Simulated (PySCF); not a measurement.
# CaI at other levels of theory, part 2 of 2

PySCF 2.14.0; each run moves one setting of the base script, with the edits that it forces. The steps go on from the part before.

### Step 4. Population analysis

Edit 2 changes step after the SCF: none → analyze.

The input, input.py:

```python
from pyscf import gto, scf

mol = gto.M(
    atom='Ca 0 0 0; I 0 0 2.697',
    basis='ano-rcc-vdzp',
    charge=0,
    spin=1,
    verbose=4,
)
mf = scf.UHF(mol)
mf = mf.sfx2c1e()
mf.kernel()
mf.analyze()
print('orbital energies (hartree):', [e[max(0, n-3):n+3].round(4) for e, n in zip(mf.mo_energy, mol.nelec)])
```

Started as:

```bash
> OMP_NUM_THREADS=1 python input.py
```

The program printed:

```text
PySCF version 2.14.0

[INPUT] verbose = 4
[INPUT] num. atoms = 2
[INPUT] num. electrons = 73
[INPUT] charge = 0
[INPUT] spin (= nelec alpha-beta = 2S) = 1
[INPUT] symmetry False subgroup None
[INPUT] Mole.unit = angstrom
[INPUT] Symbol           X                Y                Z      unit          X                Y                Z       unit  Magmom
[INPUT]  1 Ca     0.000000000000   0.000000000000   0.000000000000 AA    0.000000000000   0.000000000000   0.000000000000 Bohr   0.0
[INPUT]  2 I      0.000000000000   0.000000000000   2.697000000000 AA    0.000000000000   0.000000000000   5.096591357952 Bohr   0.0

nuclear repulsion = 207.982144447608
number of shells = 7
number of NR pGTOs = 277
number of NR cGTOs = 65
basis = ano-rcc-vdzp
ecp = {}

******** <class 'pyscf.x2c.sfx2c1e.sfX2C1eUHF'> ********
method = sfX2C1eUHF
initial guess = minao
damping factor = 0
level_shift factor = 0
DIIS = <class 'pyscf.scf.diis.CDIIS'>
diis_start_cycle = 1
diis_space = 8
diis_damp = 0
SCF conv_tol = 1e-09
SCF conv_tol_grad = None
SCF max_cycles = 50
direct_scf = True
direct_scf_tol = 1e-13
number electrons alpha = 37  beta = 36

******** <class 'pyscf.x2c.sfx2c1e.SpinFreeX2CHelper'> ********
approx = 1e
xuncontract = 1
Set gradient conv threshold to 3.16228e-05
init E= -7792.51863520765
[... the frontier-level lines of each cycle are left out ...]

cycle= 1 E= -7792.34068190357  delta_E= 0.178  |g|= 0.133  |ddm|= 1.34
cycle= 2 E= -7792.36274374329  delta_E= -0.0221  |g|= 0.0715  |ddm|= 0.425
cycle= 3 E= -7792.36631804527  delta_E= -0.00357  |g|= 0.0195  |ddm|= 0.136
cycle= 4 E= -7792.36764836227  delta_E= -0.00133  |g|= 0.00899  |ddm|= 0.133
cycle= 5 E= -7792.36798988469  delta_E= -0.000342  |g|= 0.00397  |ddm|= 0.0859
cycle= 6 E= -7792.36802244711  delta_E= -3.26e-05  |g|= 0.00116  |ddm|= 0.026
cycle= 7 E= -7792.3680257958  delta_E= -3.35e-06  |g|= 0.000295  |ddm|= 0.00821
cycle= 8 E= -7792.36802599215  delta_E= -1.96e-07  |g|= 6.65e-05  |ddm|= 0.00161
cycle= 9 E= -7792.36802600094  delta_E= -8.79e-09  |g|= 1.92e-05  |ddm|= 0.000328
cycle= 10 E= -7792.36802600175  delta_E= -8.15e-10  |g|= 5.26e-06  |ddm|= 7.91e-05
Extra cycle  E= -7792.3680260018  delta_E= -4.37e-11  |g|= 2.83e-06  |ddm|= 1.43e-05
converged SCF energy = -7792.3680260018  <S^2> = 0.75085898  2S+1 = 2.0008588
**** SCF Summaries ****
Total Energy =                       -7792.368026001796352
Nuclear Repulsion Energy =             207.982144447608476
One-electron Energy =               -11101.598001799489793
Two-electron Energy =                 3101.247831350085562
Two-electron Coulomb Energy =         3317.268008778531112
DFT Exchange-Correlation Energy =     -216.020177428445550
**** MO energy ****
                             alpha | beta                alpha | beta
MO #1   energy= -1224.82023058672  | -1224.82013084383  occ= 1 | 1
MO #2   energy= -192.838660513068  | -192.838603428882  occ= 1 | 1
MO #3   energy= -172.942806401841  | -172.942755657247  occ= 1 | 1
MO #4   energy= -172.942763931758  | -172.942755657242  occ= 1 | 1
MO #5   energy= -172.942763931754  | -172.942588797752  occ= 1 | 1
MO #6   energy= -150.141668238583  | -150.140068213132  occ= 1 | 1
MO #7   energy= -40.430263569961   | -40.4301332938691  occ= 1 | 1
MO #8   energy= -33.8102039401875  | -33.8098080426101  occ= 1 | 1
MO #9   energy= -33.8097791765729  | -33.8097685103921  occ= 1 | 1
MO #10  energy= -33.809779176554   | -33.8097685103729  occ= 1 | 1
MO #11  energy= -23.8515626888957  | -23.8515323179858  occ= 1 | 1
MO #12  energy= -23.8515496877588  | -23.8515323179627  occ= 1 | 1
MO #13  energy= -23.8515496877502  | -23.8514585522377  occ= 1 | 1
MO #14  energy= -23.8515295775972  | -23.8514585522291  occ= 1 | 1
MO #15  energy= -23.8515295775742  | -23.8514499020794  occ= 1 | 1
MO #16  energy= -16.9976116736812  | -16.9950929849352  occ= 1 | 1
MO #17  energy= -13.6725143927877  | -13.6709328701602  occ= 1 | 1
MO #18  energy= -13.6716511378981  | -13.6709328701513  occ= 1 | 1
MO #19  energy= -13.6716511378898  | -13.6701987685796  occ= 1 | 1
MO #20  energy= -7.678893131177    | -7.67855617651669  occ= 1 | 1
MO #21  energy= -5.50909595394796  | -5.50817439071396  occ= 1 | 1
MO #22  energy= -5.50542544582347  | -5.50542050223909  occ= 1 | 1
MO #23  energy= -5.50542544575322  | -5.50542050216862  occ= 1 | 1
MO #24  energy= -2.30417950700807  | -2.29691025057362  occ= 1 | 1
MO #25  energy= -2.22777730829767  | -2.22730458259539  occ= 1 | 1
MO #26  energy= -2.22616932287152  | -2.22580243590046  occ= 1 | 1
MO #27  energy= -2.22616932279035  | -2.2258024358193   occ= 1 | 1
MO #28  energy= -2.22304508122185  | -2.22304488603305  occ= 1 | 1
MO #29  energy= -2.22304508104519  | -2.22304488585638  occ= 1 | 1
MO #30  energy= -1.38781438928196  | -1.38025926066293  occ= 1 | 1
MO #31  energy= -1.38250384978798  | -1.38000398185827  occ= 1 | 1
MO #32  energy= -1.38250384974767  | -1.38000398181914  occ= 1 | 1
MO #33  energy= -0.841593246063363 | -0.838777371700461 occ= 1 | 1
MO #34  energy= -0.382689072554002 | -0.374109878470611 occ= 1 | 1
MO #35  energy= -0.345662326173392 | -0.345778661207619 occ= 1 | 1
MO #36  energy= -0.345662326151496 | -0.345778661183164 occ= 1 | 1
MO #37  energy= -0.229445157320445 | -0.00376959997373882 occ= 1 | 0
MO #38  energy= 0.0217152947048492 | 0.0595314351069452 occ= 0 | 0
MO #39  energy= 0.021715294783521  | 0.0595314351818796 occ= 0 | 0
MO #40  energy= 0.0765589219046556 | 0.103995166029427  occ= 0 | 0
MO #41  energy= 0.129853730475888  | 0.157814724033808  occ= 0 | 0
MO #42  energy= 0.461103257464703  | 0.464474212788797  occ= 0 | 0
MO #43  energy= 0.46159587832527   | 0.464474212892007  occ= 0 | 0
MO #44  energy= 0.461595878428719  | 0.464639323964501  occ= 0 | 0
MO #45  energy= 0.479598447660583  | 0.481121278981003  occ= 0 | 0
MO #46  energy= 0.479598447726845  | 0.481121279047236  occ= 0 | 0
MO #47  energy= 0.547413464491104  | 0.549842884682156  occ= 0 | 0
MO #48  energy= 0.547413464684954  | 0.549842884875101  occ= 0 | 0
MO #49  energy= 0.563403847743987  | 0.567630222412296  occ= 0 | 0
MO #50  energy= 0.680407172364356  | 0.687960791356429  occ= 0 | 0
MO #51  energy= 0.696341953992961  | 0.695967618155987  occ= 0 | 0
MO #52  energy= 0.696341954045877  | 0.695967618208944  occ= 0 | 0
MO #53  energy= 0.722198445009903  | 0.724129052285486  occ= 0 | 0
MO #54  energy= 0.722198445033757  | 0.724129052309506  occ= 0 | 0
MO #55  energy= 0.93894566324623   | 0.950880033344978  occ= 0 | 0
MO #56  energy= 0.938945663374427  | 0.95088003347729   occ= 0 | 0
MO #57  energy= 1.04874376406595   | 1.05445169004706   occ= 0 | 0
MO #58  energy= 1.38192200817541   | 1.39209927492919   occ= 0 | 0
MO #59  energy= 2.06483884082788   | 2.06522874539192   occ= 0 | 0
MO #60  energy= 2.06483884087002   | 2.06522874543416   occ= 0 | 0
MO #61  energy= 2.06541060900185   | 2.06563822633953   occ= 0 | 0
MO #62  energy= 2.06541060900608   | 2.06563822634376   occ= 0 | 0
MO #63  energy= 2.06856413363183   | 2.06853861442758   occ= 0 | 0
MO #64  energy= 2.06856413365128   | 2.06853861444702   occ= 0 | 0
MO #65  energy= 2.07170257856933   | 2.07224976881376   occ= 0 | 0

To work with the spin densities directly, `use mulliken_meta_spin()` only printing them here.

 ** Mulliken spin pop alpha/beta on meta-lowdin orthogonal AOs **
 ** Mulliken Spin Density (per AO)  **
spin_pop of  0 Ca 1s        0.00000
spin_pop of  0 Ca 2s        0.00000
spin_pop of  0 Ca 3s        0.00012
spin_pop of  0 Ca 4s        0.79939
spin_pop of  0 Ca 5s        0.00067
spin_pop of  0 Ca 2px       0.00000
spin_pop of  0 Ca 2py       0.00000
spin_pop of  0 Ca 2pz       0.00000
spin_pop of  0 Ca 3px      -0.00000
spin_pop of  0 Ca 3py      -0.00000
spin_pop of  0 Ca 3pz       0.00003
spin_pop of  0 Ca 4px       0.00186
spin_pop of  0 Ca 4py       0.00186
spin_pop of  0 Ca 4pz       0.11844
spin_pop of  0 Ca 5px       0.00002
spin_pop of  0 Ca 5py       0.00002
spin_pop of  0 Ca 5pz      -0.00009
spin_pop of  0 Ca 3dxy     -0.00000
spin_pop of  0 Ca 3dyz     -0.00001
spin_pop of  0 Ca 3dz^2     0.00029
spin_pop of  0 Ca 3dxz     -0.00001
spin_pop of  0 Ca 3dx2-y2   -0.00000
spin_pop of  1 I 1s        0.00000
spin_pop of  1 I 2s        0.00000
spin_pop of  1 I 3s        0.00000
spin_pop of  1 I 4s        0.00000
spin_pop of  1 I 5s        0.02114
spin_pop of  1 I 6s        0.01211
spin_pop of  1 I 2px       0.00000
spin_pop of  1 I 2py       0.00000
spin_pop of  1 I 2pz       0.00000
spin_pop of  1 I 3px       0.00000
spin_pop of  1 I 3py       0.00000
spin_pop of  1 I 3pz      -0.00000
spin_pop of  1 I 4px      -0.00000
spin_pop of  1 I 4py      -0.00000
spin_pop of  1 I 4pz      -0.00000
spin_pop of  1 I 5px      -0.00220
spin_pop of  1 I 5py      -0.00220
spin_pop of  1 I 5pz       0.04314
spin_pop of  1 I 6px       0.00014
spin_pop of  1 I 6py       0.00014
spin_pop of  1 I 6pz       0.00453
spin_pop of  1 I 3dxy      0.00000
spin_pop of  1 I 3dyz      0.00000
spin_pop of  1 I 3dz^2     0.00000
spin_pop of  1 I 3dxz      0.00000
spin_pop of  1 I 3dx2-y2    0.00000
spin_pop of  1 I 4dxy     -0.00000
spin_pop of  1 I 4dyz     -0.00000
spin_pop of  1 I 4dz^2    -0.00000
spin_pop of  1 I 4dxz     -0.00000
spin_pop of  1 I 4dx2-y2   -0.00000
spin_pop of  1 I 5dxy     -0.00000
spin_pop of  1 I 5dyz      0.00019
spin_pop of  1 I 5dz^2     0.00024
spin_pop of  1 I 5dxz      0.00019
spin_pop of  1 I 5dx2-y2   -0.00000
spin_pop of  1 I 4f-3      0.00000
spin_pop of  1 I 4f-2      0.00000
spin_pop of  1 I 4f-1      0.00000
spin_pop of  1 I 4f+0      0.00000
spin_pop of  1 I 4f+1      0.00000
spin_pop of  1 I 4f+2      0.00000
spin_pop of  1 I 4f+3      0.00000
 ** Mulliken Spin Density (per atom)  **
spin density of  0 Ca =      0.92258
spin density of  1 I =      0.07742
 ** Mulliken pop alpha/beta on meta-lowdin orthogonal AOs **
 ** Mulliken pop       alpha | beta **
pop of  0 Ca 1s        1.00000 | 1.00000
pop of  0 Ca 2s        1.00000 | 1.00000
pop of  0 Ca 3s        0.99997 | 0.99986
pop of  0 Ca 4s        0.88076 | 0.08137
pop of  0 Ca 5s        0.00225 | 0.00158
pop of  0 Ca 2px       1.00000 | 1.00000
pop of  0 Ca 2py       1.00000 | 1.00000
pop of  0 Ca 2pz       1.00000 | 1.00000
pop of  0 Ca 3px       0.99998 | 0.99998
pop of  0 Ca 3py       0.99998 | 0.99998
pop of  0 Ca 3pz       0.99994 | 0.99991
pop of  0 Ca 4px       0.00497 | 0.00311
pop of  0 Ca 4py       0.00497 | 0.00311
pop of  0 Ca 4pz       0.11987 | 0.00143
pop of  0 Ca 5px       0.00005 | 0.00004
pop of  0 Ca 5py       0.00005 | 0.00004
pop of  0 Ca 5pz       0.00040 | 0.00049
pop of  0 Ca 3dxy      0.00000 | 0.00000
pop of  0 Ca 3dyz      0.00114 | 0.00114
pop of  0 Ca 3dz^2     0.00489 | 0.00461
pop of  0 Ca 3dxz      0.00114 | 0.00114
pop of  0 Ca 3dx2-y2    0.00000 | 0.00000
pop of  1 I 1s        1.00000 | 1.00000
pop of  1 I 2s        1.00000 | 1.00000
pop of  1 I 3s        1.00000 | 1.00000
pop of  1 I 4s        1.00000 | 1.00000
pop of  1 I 5s        0.99301 | 0.97187
pop of  1 I 6s        0.01314 | 0.00104
pop of  1 I 2px       1.00000 | 1.00000
pop of  1 I 2py       1.00000 | 1.00000
pop of  1 I 2pz       1.00000 | 1.00000
pop of  1 I 3px       1.00000 | 1.00000
pop of  1 I 3py       1.00000 | 1.00000
pop of  1 I 3pz       1.00000 | 1.00000
pop of  1 I 4px       1.00000 | 1.00000
pop of  1 I 4py       1.00000 | 1.00000
pop of  1 I 4pz       1.00000 | 1.00000
pop of  1 I 5px       0.98952 | 0.99172
pop of  1 I 5py       0.98952 | 0.99172
pop of  1 I 5pz       0.97691 | 0.93377
pop of  1 I 6px       0.00225 | 0.00211
pop of  1 I 6py       0.00225 | 0.00211
pop of  1 I 6pz       0.00511 | 0.00058
pop of  1 I 3dxy      1.00000 | 1.00000
pop of  1 I 3dyz      1.00000 | 1.00000
pop of  1 I 3dz^2     1.00000 | 1.00000
pop of  1 I 3dxz      1.00000 | 1.00000
pop of  1 I 3dx2-y2    1.00000 | 1.00000
pop of  1 I 4dxy      1.00000 | 1.00000
pop of  1 I 4dyz      0.99999 | 0.99999
pop of  1 I 4dz^2     0.99998 | 0.99998
pop of  1 I 4dxz      0.99999 | 0.99999
pop of  1 I 4dx2-y2    1.00000 | 1.00000
pop of  1 I 5dxy      0.00000 | 0.00000
pop of  1 I 5dyz      0.00208 | 0.00189
pop of  1 I 5dz^2     0.00373 | 0.00349
pop of  1 I 5dxz      0.00208 | 0.00189
pop of  1 I 5dx2-y2    0.00000 | 0.00000
pop of  1 I 4f-3      0.00000 | 0.00000
pop of  1 I 4f-2      0.00000 | 0.00000
pop of  1 I 4f-1      0.00001 | 0.00001
pop of  1 I 4f+0      0.00002 | 0.00002
pop of  1 I 4f+1      0.00001 | 0.00001
pop of  1 I 4f+2      0.00000 | 0.00000
pop of  1 I 4f+3      0.00000 | 0.00000
In total            37.00000 | 36.00000
 ** Mulliken atomic charges   ( Nelec_alpha | Nelec_beta ) **
charge of  0Ca =      0.88184  (    10.02037      9.09779 )
charge of  1I =     -0.88184  (    26.97963     26.90221 )
Dipole moment(X, Y, Z, Debye): -0.00000, -0.00000, -4.79440
orbital energies (hartree): [array([-0.3457, -0.3457, -0.2294,  0.0217,  0.0217,  0.0766]), array([-0.3741, -0.3458, -0.3458, -0.0038,  0.0595,  0.0595])]
```

Wall time 10 s (1 thread of Arm Neoverse V1, shared host).

Outcome: E(SCF) = -7792.368026 Eh (no change), 10 cycles, ⟨S²⟩ = 0.751, μ = 4.79 D.

### Step 5. MP2

Edit 3 changes step after the SCF: none → mp2.

The input, input.py:

```python
from pyscf import gto, scf, mp

mol = gto.M(
    atom='Ca 0 0 0; I 0 0 2.697',
    basis='ano-rcc-vdzp',
    charge=0,
    spin=1,
    verbose=4,
)
mf = scf.UHF(mol)
mf = mf.sfx2c1e()
mf.kernel()
mp.MP2(mf).kernel()
mf.dip_moment()
print('orbital energies (hartree):', [e[max(0, n-3):n+3].round(4) for e, n in zip(mf.mo_energy, mol.nelec)])
```

Started as:

```bash
> OMP_NUM_THREADS=1 python input.py
```

The program printed:

```text
PySCF version 2.14.0

[INPUT] verbose = 4
[INPUT] num. atoms = 2
[INPUT] num. electrons = 73
[INPUT] charge = 0
[INPUT] spin (= nelec alpha-beta = 2S) = 1
[INPUT] symmetry False subgroup None
[INPUT] Mole.unit = angstrom
[INPUT] Symbol           X                Y                Z      unit          X                Y                Z       unit  Magmom
[INPUT]  1 Ca     0.000000000000   0.000000000000   0.000000000000 AA    0.000000000000   0.000000000000   0.000000000000 Bohr   0.0
[INPUT]  2 I      0.000000000000   0.000000000000   2.697000000000 AA    0.000000000000   0.000000000000   5.096591357952 Bohr   0.0

nuclear repulsion = 207.982144447608
number of shells = 7
number of NR pGTOs = 277
number of NR cGTOs = 65
basis = ano-rcc-vdzp
ecp = {}

******** <class 'pyscf.x2c.sfx2c1e.sfX2C1eUHF'> ********
method = sfX2C1eUHF
initial guess = minao
damping factor = 0
level_shift factor = 0
DIIS = <class 'pyscf.scf.diis.CDIIS'>
diis_start_cycle = 1
diis_space = 8
diis_damp = 0
SCF conv_tol = 1e-09
SCF conv_tol_grad = None
SCF max_cycles = 50
direct_scf = True
direct_scf_tol = 1e-13
number electrons alpha = 37  beta = 36

******** <class 'pyscf.x2c.sfx2c1e.SpinFreeX2CHelper'> ********
approx = 1e
xuncontract = 1
Set gradient conv threshold to 3.16228e-05
init E= -7792.51863520765
[... the frontier-level lines of each cycle are left out ...]

cycle= 1 E= -7792.34068190357  delta_E= 0.178  |g|= 0.133  |ddm|= 1.34
cycle= 2 E= -7792.36274374329  delta_E= -0.0221  |g|= 0.0715  |ddm|= 0.425
cycle= 3 E= -7792.36631804527  delta_E= -0.00357  |g|= 0.0195  |ddm|= 0.136
cycle= 4 E= -7792.36764836227  delta_E= -0.00133  |g|= 0.00899  |ddm|= 0.133
cycle= 5 E= -7792.36798988469  delta_E= -0.000342  |g|= 0.00397  |ddm|= 0.0859
cycle= 6 E= -7792.36802244711  delta_E= -3.26e-05  |g|= 0.00116  |ddm|= 0.026
cycle= 7 E= -7792.3680257958  delta_E= -3.35e-06  |g|= 0.000295  |ddm|= 0.00821
cycle= 8 E= -7792.36802599215  delta_E= -1.96e-07  |g|= 6.65e-05  |ddm|= 0.00161
cycle= 9 E= -7792.36802600094  delta_E= -8.79e-09  |g|= 1.92e-05  |ddm|= 0.000328
cycle= 10 E= -7792.36802600175  delta_E= -8.15e-10  |g|= 5.26e-06  |ddm|= 7.91e-05
Extra cycle  E= -7792.3680260018  delta_E= -4.37e-11  |g|= 2.83e-06  |ddm|= 1.43e-05
converged SCF energy = -7792.3680260018  <S^2> = 0.75085898  2S+1 = 2.0008588

******** <class 'pyscf.mp.ump2.UMP2'> ********
nocc = (np.int64(37), np.int64(36)), nmo = (65, 65)
E(UMP2) = -7793.07059630934  E_corr = -0.702570307547953
E(SCS-UMP2) = -7792.99074596587  E_corr = -0.622719964069639
E_corr(same-spin) = -0.25426662113989
E_corr(oppo-spin) = -0.448303686408063
Dipole moment(X, Y, Z, Debye): -0.00000, -0.00000, -4.79440
orbital energies (hartree): [array([-0.3457, -0.3457, -0.2294,  0.0217,  0.0217,  0.0766]), array([-0.3741, -0.3458, -0.3458, -0.0038,  0.0595,  0.0595])]
```

Run time: 11 s. Hardware: 1 thread of Arm Neoverse V1, shared host.

This run: E(SCF) = -7792.368026 Eh (no change), 10 cycles, E(MP2) − E(SCF) = -0.70257 Eh, ⟨S²⟩ = 0.751, μ = 4.79 D (of the SCF density).

### Step 6. Comparison

What follows sums up all 2 parts.

| run | E(SCF) (hartree) | from base (eV) | cycles | gap, α spin (eV) | SCF dipole (D) | after the SCF |
| --- | --- | --- | --- | --- | --- | --- |
| base | -7792.368026 | 0 | 10 | 6.83 | 4.79 | n/a |
| revpbe (UKS) | -7795.885894 | not comparable | 9 | 2.33 | 4.30 | n/a |
| population analysis | -7792.368026 | 0.0000 | 10 | 6.83 | 4.79 | n/a |
| MP2 | -7792.368026 | 0.0000 | 10 | 6.83 | 4.79 | MP2 correlation -19.118 eV |

Wall time on 1 thread of Arm Neoverse V1, shared host, start-up included: base 10 s; revpbe (UKS) 15 s; population analysis 10 s; MP2 11 s.

A lower total energy from another functional means nothing by itself.
